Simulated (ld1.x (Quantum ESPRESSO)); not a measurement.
# At, ultrasoft: a sweep of the radius of the model core, part 2 of 2

Aim: generate and test one potential in full, then change the radius of the model core and see what happens to hardness, ghosts and transferability.

ld1.x (Quantum ESPRESSO) 7.5; first potential PBE, scalar-relativistic. The steps go on from the part before.

## 4. Logarithmic derivatives

Taken from the files of the generation run. The phase is arctan(r·u′/u) with u = r·R, unwrapped, with energies in Ry. A pole is an energy at which the radial function vanishes at the test radius. The pseudo phase is shifted by a multiple of π to meet the all-electron one at the reference energy. Levels narrower than the energy grid can be missing from the poles. The last column is the largest difference on the grid between −1 and +1 Ry.

| channel | radius (bohr) | reference (Ry) | poles AE | poles PS | window around the reference with phases within 0.05 rad (Ry) | largest difference near zero (rad) |
| --- | --- | --- | --- | --- | --- | --- |
| s | 2.56 | -1.49 | -0.56 | -0.56 | the whole range | 0.000 |
| p | 2.56 | -0.54 | 1.33 | 1.33 | below 4.6 | 0.000 |
| d | 2.56 | 0.20 | -2.96, 4.22 | -2.78, 4.23 | above -2.7 | 0.000 |

Phases (rad) along the scan:

| E (Ry) | d AE | d PS | s AE | s PS |
| --- | --- | --- | --- | --- |
| -3.00 | -1.470 | 1.112 | 1.186 | 1.185 |
| -2.52 | -1.760 | -1.739 | 1.022 | 1.022 |
| -2.04 | -1.806 | -1.801 | 0.414 | 0.414 |
| -1.56 | -1.845 | -1.843 | -1.019 | -1.019 |
| -1.08 | -1.892 | -1.892 | -1.427 | -1.427 |
| -0.60 | -1.960 | -1.960 | -1.563 | -1.563 |
| -0.12 | -2.071 | -2.071 | -1.638 | -1.638 |
| 0.36 | -2.287 | -2.287 | -1.694 | -1.694 |
| 0.84 | -2.804 | -2.803 | -1.745 | -1.745 |
| 1.32 | -3.696 | -3.695 | -1.803 | -1.803 |
| 1.80 | -4.220 | -4.220 | -1.880 | -1.880 |
| 2.28 | -4.440 | -4.440 | -2.000 | -2.000 |
| 2.76 | -4.553 | -4.553 | -2.231 | -2.231 |
| 3.24 | -4.623 | -4.623 | -2.779 | -2.781 |
| 3.72 | -4.672 | -4.672 | -3.672 | -3.675 |
| 4.20 | -4.711 | -4.710 | -4.170 | -4.171 |
| 4.68 | -4.744 | -4.742 | -4.379 | -4.380 |

## 5. Plane-wave convergence, by spherical Bessel functions

This step uses the generator's waves and projectors in a separate script. Basis: spherical Bessel functions vanishing at 20 bohr, q² up to the cutoff; potential fixed at the reference.

All-electron valence levels (Ry): 6s -1.4931, 6p -0.5358. The lowest levels of each channel (Ry) by cutoff; the last column sums, over occupied levels, occupation times the distance from the level at 400 Ry. A positive value at high cutoff is not a bound level.

| cutoff (Ry) | s #1 | p #1 | d #1 | f #1 | Σ f·Δε (mRy) |
| --- | --- | --- | --- | --- | --- |
| 8 | -1.4409 | -0.5345 | 0.0578 | 0.1146 | 61.7 |
| 10 | -1.4714 | -0.5354 | 0.0571 | 0.1146 | 25.7 |
| 12 | -1.4863 | -0.5358 | 0.0565 | 0.1146 | 8.9 |
| 15 | -1.4912 | -0.5360 | 0.0561 | 0.1146 | 2.7 |
| 21 | -1.4921 | -0.5360 | 0.0557 | 0.1146 | 1.5 |
| 25 | -1.4926 | -0.5361 | 0.0557 | 0.1146 | 1.0 |
| 30 | -1.4930 | -0.5361 | 0.0557 | 0.1146 | 0.4 |
| 35 | -1.4931 | -0.5361 | 0.0555 | 0.1146 | 0.3 |
| 400 | -1.4933 | -0.5361 | -2.8328 | 0.1146 | 0.0 |

The sum stays within 10 mRy from 12 Ry and within 1 mRy from 25 Ry. The sum leaves out empty levels, which can need more. Ghost test: ghost state, bound below the all-electron valence or empty levels of the same l: d at -38.5 eV.

## 6. Variant: radius of the model core (bohr) = 1.6

The input, At.in:

```
 &input
   title='At', zed=85., rel=1, dft='PBE', iswitch=3,
   config='[Xe] 4f14 5d10 6s1 6p6 6d-2',
   nld=3, rlderiv=2.55, eminld=-3.0, emaxld=5.0, deld=0.02
 /
 &inputp
   pseudotype=3, tm=.true., lloc=-2, rcloc=2.25,
   nlcc=.true., rcore=1.60,
   which_augfun='PSQ', rmatch_augfun_nc=.true.,
   file_pseudopw='At.UPF', file_wfcaegen='ae.wfc', file_wfcncgen='nc.wfc', file_beta='beta', file_chi='chi', file_wfcusgen='us.wfc'
 /
6
6S  1  0   1.00   0.00  1.45  1.70  0.0
6S  1  0   0.00   1.10  1.45  1.70  0.0
6P  2  1   6.00   0.00  2.00  2.35  0.0
6P  2  1   0.00   1.40  2.00  2.35  0.0
6D  3  2  -2.00   0.20  1.45  1.80  0.0
6D  3  2  -2.00   2.15  1.45  1.80  0.0
 &test
   configts(1)='6s1 6p6'
 /
```

On the command line:

```console
ld1.x < At.in > At.out
```

Output in At.out (without the banner and most projector matrices):

```text
     Program LD1 v.7.5
     [... all-electron run as in step 2 ...]


     --------------------- Generating US pseudopotential ---------------------

      Generating local potential from pseudized AE potential:
      Matching radius rcloc =   2.2500
      Enforcing V''(0)=0 (lloc=-2)

      Local pseudo, rcloc= 2.242 Estimated cut-off energy=     6.36 Ry

      Computing core charge for nlcc:

       r > 1.62 : true rho core
       r < 1.62 : rho core = a sin(br)/r    a=   6.04  b=   1.67

      Integrated core pseudo-charge :   7.48
      Wfc-us  6S rcutus= 1.703  Estimated cut-off energy=    15.31 Ry
      Wfc-us  6S rcutus= 1.703  Estimated cut-off energy=    19.16 Ry
      Wfc-us  6P rcutus= 2.357  Estimated cut-off energy=    13.78 Ry
      Wfc-us  6P rcutus= 2.357  Estimated cut-off energy=    18.92 Ry
      Wfc-us  6D rcutus= 1.790  Estimated cut-off energy=    66.17 Ry
      Wfc-us  6D rcutus= 1.790  Estimated cut-off energy=    31.39 Ry

     Q pseudized with Bessel functions
     Expected ecutrho=     226.6387 due to l1=  2   l2=  2

     ------------------- End of pseudopotential generation -------------------

     [... all-electron run as in step 2 ...]


     Computing logarithmic derivative in   2.55645
     Computing logarithmic derivative in   2.55645
     Computing the partial wave expansion
     R is outside the sphere for l=    0 j= 0.00
     R is outside the sphere for l=    0 j= 0.00
     R is outside the sphere for l=    1 j= 0.00
     R is outside the sphere for l=    1 j= 0.00
     R is outside the sphere for l=    2 j= 0.00
     R is outside the sphere for l=    2 j= 0.00

     ---------------------- Testing the pseudopotential ----------------------

     At
     scalar relativistic calculation

     atomic number is 85.00   valence charge is  7.00
     dft =PBE   lsd =0 sic =0 latt =0  beta=0.20 tr2=1.0E-14
     mesh =1285 r(mesh) = 100.21809 xmin = -7.00 dx = 0.01250

     n l     nl             e AE (Ry)        e PS (Ry)    De AE-PS (Ry)
     1 0     6S   1( 1.00)       -1.49306       -1.49306        0.00000
     2 1     6P   1( 6.00)       -0.53576       -0.53576        0.00000

     eps = 2.5E-15  iter =  3

     Etot =  -45734.915100 Ry,  -22867.457550 Ha, -622255.219859 eV
     Etotps =   -30.207242 Ry,     -15.103621 Ha,    -410.990463 eV

     Ekin =       7.226490 Ry,       3.613245 Ha,      98.321408 eV
     Encl =     -42.391107 Ry,     -21.195553 Ha,    -576.760393 eV
     Ehrt =      17.818547 Ry,       8.909274 Ha,     242.433686 eV
     Ecxc =     -13.922722 Ry,      -6.961361 Ha,    -189.428284 eV
     (Ecc =      -8.580644 Ry,      -4.290322 Ha,    -116.745610 eV)
     Epseu=       1.061550 Ry,       0.530775 Ha,      14.443119 eV

     ---------------------- End of pseudopotential test ----------------------
```

Run time: 1.2 s. Hardware: 1 thread, shared host. This counts the later configuration tests of the new file too.

The test run was repeated on this file; only its results are given.

6 tests gave no usable energy difference (6s2 6p4; 6s2 6p3; 6s2 6p4.5; 6s2 6p2; others); the test run stopped with "negative rho".

Excitation and ionisation energies from 6s1 6p6, with the error of the potential.

| valence configuration | charge | ΔE all-electron (eV) | error AE − PS (meV) |
| --- | --- | --- | --- |
| 6s2 6p5 | 0 | -12.865 | -41 |

Against the first potential, the loose cutoff stays at 12 Ry, the largest error in the tests that it solved is -41 meV (6s2 6p5) and a bound ghost remains (d). The cutoff and ghost tests hold the potential at its reference, so a core or compensation setting can't move them.

## 7. Variant: radius of the model core (bohr) = 1.82

At.in: that of step 6 with these lines changed.

```diff
@@ -7,3 +7,3 @@
    pseudotype=3, tm=.true., lloc=-2, rcloc=2.25,
-   nlcc=.true., rcore=1.60,
+   nlcc=.true., rcore=1.82,
    which_augfun='PSQ', rmatch_augfun_nc=.true.,
```

On the command line:

```console
ld1.x < At.in > At.out
```

What the program wrote to At.out (without the banner and most projector matrices):

```text
     Program LD1 v.7.5
     [... all-electron run as in step 2 ...]


     --------------------- Generating US pseudopotential ---------------------

      Generating local potential from pseudized AE potential:
      Matching radius rcloc =   2.2500
      Enforcing V''(0)=0 (lloc=-2)

      Local pseudo, rcloc= 2.242 Estimated cut-off energy=     6.36 Ry

      Computing core charge for nlcc:

       r > 1.84 : true rho core
       r < 1.84 : rho core = a sin(br)/r    a=   2.92  b=   1.50

      Integrated core pseudo-charge :   4.43
      Wfc-us  6S rcutus= 1.703  Estimated cut-off energy=    15.31 Ry
      Wfc-us  6S rcutus= 1.703  Estimated cut-off energy=    19.16 Ry
      Wfc-us  6P rcutus= 2.357  Estimated cut-off energy=    13.78 Ry
      Wfc-us  6P rcutus= 2.357  Estimated cut-off energy=    18.92 Ry
      Wfc-us  6D rcutus= 1.790  Estimated cut-off energy=    66.17 Ry
      Wfc-us  6D rcutus= 1.790  Estimated cut-off energy=    31.39 Ry

     Q pseudized with Bessel functions
     Expected ecutrho=     226.6387 due to l1=  2   l2=  2

     ------------------- End of pseudopotential generation -------------------

     [... all-electron run as in step 2 ...]


     Computing logarithmic derivative in   2.55645
     Computing logarithmic derivative in   2.55645
     Computing the partial wave expansion
     R is outside the sphere for l=    0 j= 0.00
     R is outside the sphere for l=    0 j= 0.00
     R is outside the sphere for l=    1 j= 0.00
     R is outside the sphere for l=    1 j= 0.00
     R is outside the sphere for l=    2 j= 0.00
     R is outside the sphere for l=    2 j= 0.00

     ---------------------- Testing the pseudopotential ----------------------

     At
     scalar relativistic calculation

     atomic number is 85.00   valence charge is  7.00
     dft =PBE   lsd =0 sic =0 latt =0  beta=0.20 tr2=1.0E-14
     mesh =1285 r(mesh) = 100.21809 xmin = -7.00 dx = 0.01250

     n l     nl             e AE (Ry)        e PS (Ry)    De AE-PS (Ry)
     1 0     6S   1( 1.00)       -1.49306       -1.49306        0.00000
     2 1     6P   1( 6.00)       -0.53576       -0.53576        0.00000

     eps = 2.4E-15  iter =  3

     Etot =  -45734.915100 Ry,  -22867.457550 Ha, -622255.219859 eV
     Etotps =   -25.591960 Ry,     -12.795980 Ha,    -348.196358 eV

     Ekin =       7.226490 Ry,       3.613245 Ha,      98.321409 eV
     Encl =     -42.573778 Ry,     -21.286889 Ha,    -579.245760 eV
     Ehrt =      17.818547 Ry,       8.909274 Ha,     242.433686 eV
     Ecxc =      -9.124769 Ry,      -4.562385 Ha,    -124.148811 eV
     (Ecc =      -3.973311 Ry,      -1.986655 Ha,     -54.059647 eV)
     Epseu=       1.061550 Ry,       0.530775 Ha,      14.443119 eV

     ---------------------- End of pseudopotential test ----------------------
```

It took 1 s on 1 thread, shared host. (Generation and the later configuration tests together.)

The new file went through the configuration test as well (its log is not shown).

7 tests gave no usable energy difference (6s2 6p5; 6s2 6p4; 6s2 6p3; 6s2 6p4.5; others); the test run stopped with "negative rho".

Against the first potential, the loose cutoff stays at 12 Ry and a bound ghost remains (d). The cutoff and ghost tests hold the potential at its reference, so a core or compensation setting can't move them.

## 8. All runs side by side

The summary covers parts 1 to 2.

Cutoffs, loose and tight: the cutoffs (Ry, on a coarse ladder) from which the occupation-weighted sum of valence levels, in a spherical-Bessel basis at the reference potential, stays within 10 and 1 mRy of its value at 400 Ry; empty and scattering waves don't count. The number of plane waves in a given cell goes as the cutoff to the power 3/2; it is given for the loose cutoff, relative to the first potential. Test errors are all-electron less pseudo. The phase difference is the largest within 1 Ry of zero, over the channels with partial waves.

```csv
radius of the model core (bohr),outcome,"cutoff, loose","cutoff, tight","plane waves, relative",bound ghosts,largest test error (meV),phase difference near zero (rad),lowest overlap eigenvalue (Bessel basis)
1.36 (first),generated,12 Ry,25 Ry,1.00,d,-52 (6 tests unsolved),0.000,0.024
1.6,generated,12 Ry,25 Ry,1.00,d,-41 (6 tests unsolved),0.000,0.024
1.82,generated,12 Ry,25 Ry,1.00,d,none usable,0.000,0.024
```

In words: The loose cutoff is 12 Ry at 1.36, 12 Ry at 1.6 and 12 Ry at 1.82. The cutoffs concern the waves at a fixed potential, which this setting can't move; it bears on the density and its cutoff, which were not tested. Every potential shown has a bound ghost; this setting does not remove it.

The first potential by itself. By total energies transferability is fair where solved: the largest error is 52 meV on 12.9 eV, for 6s2 6p5. The test run broke off, so later configurations gave nothing; the verdict rests on few tests.
